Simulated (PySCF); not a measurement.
# C20H12: the cost of one run

Programs: PySCF 2.14.0, with routines of our own; each step states its level. All values are computed. Atoms count from 0.

## 1. The starting structure

32 atoms, charge 0, multiplicity 1; geometry from: GFN2-xTB.

## 2. NMR shifts: GIAO revPBE/pcSseg-1

The job: settings as JSON, then the geometry in Å.

```
{"job": {"kind": "nmr", "basis": "pcSseg-1", "pop": false, "xc": "revPBE", "scf": {"aux": "def2-universal-jkfit"}}, "charge": 0, "multiplicity": 1}
C      4.814247    -1.291563    -0.182946
C      4.988938     0.087290    -0.002842
C      3.901560     0.909200     0.118945
C      2.592773     0.392365     0.067197
C      1.461789     1.233410     0.191295
C      0.211078     0.693449     0.135128
C      0.031719    -0.722167    -0.049943
C      1.109364    -1.548524    -0.172248
C      2.415397    -1.007166    -0.115500
C      3.555041    -1.824926    -0.237578
C     -1.400402    -0.996368    -0.068753
C     -2.180404    -2.116574    -0.206955
C     -3.580490    -1.969528    -0.170844
C     -4.197490    -0.753635    -0.002060
C     -3.425978     0.421812     0.144097
C     -3.880361     1.748059     0.325087
C     -2.978885     2.777307     0.450104
C     -1.585186     2.580675     0.406494
C     -1.108729     1.306071     0.232014
C     -2.040732     0.251501     0.104108
H      5.681002    -1.929371    -0.277937
H      5.988295     0.495666     0.038696
H      4.031422     1.973264     0.259013
H      1.609611     2.294806     0.329918
H      0.987944    -2.613247    -0.311524
H      3.415383    -2.887904    -0.375911
H     -1.749637    -3.097877    -0.342218
H     -4.188859    -2.856908    -0.280799
H     -5.276199    -0.689223     0.019296
H     -4.941928     1.946982     0.365404
H     -3.347000     3.784758     0.588120
H     -0.922415     3.427328     0.509628
```

Level: GIAO revPBE/pcSseg-1 NMR shielding, non-relativistic, gas phase.

Command:

```sh
$ OMP_NUM_THREADS=1 python large_run.py task.json out
```

This one command runs all jobs of the session in turn.

**Question.** How long does this first job take on 1 thread of Arm Neoverse N1, shared host, and how much memory does it need?

About 69 s, with a peak of 0.75 GiB.
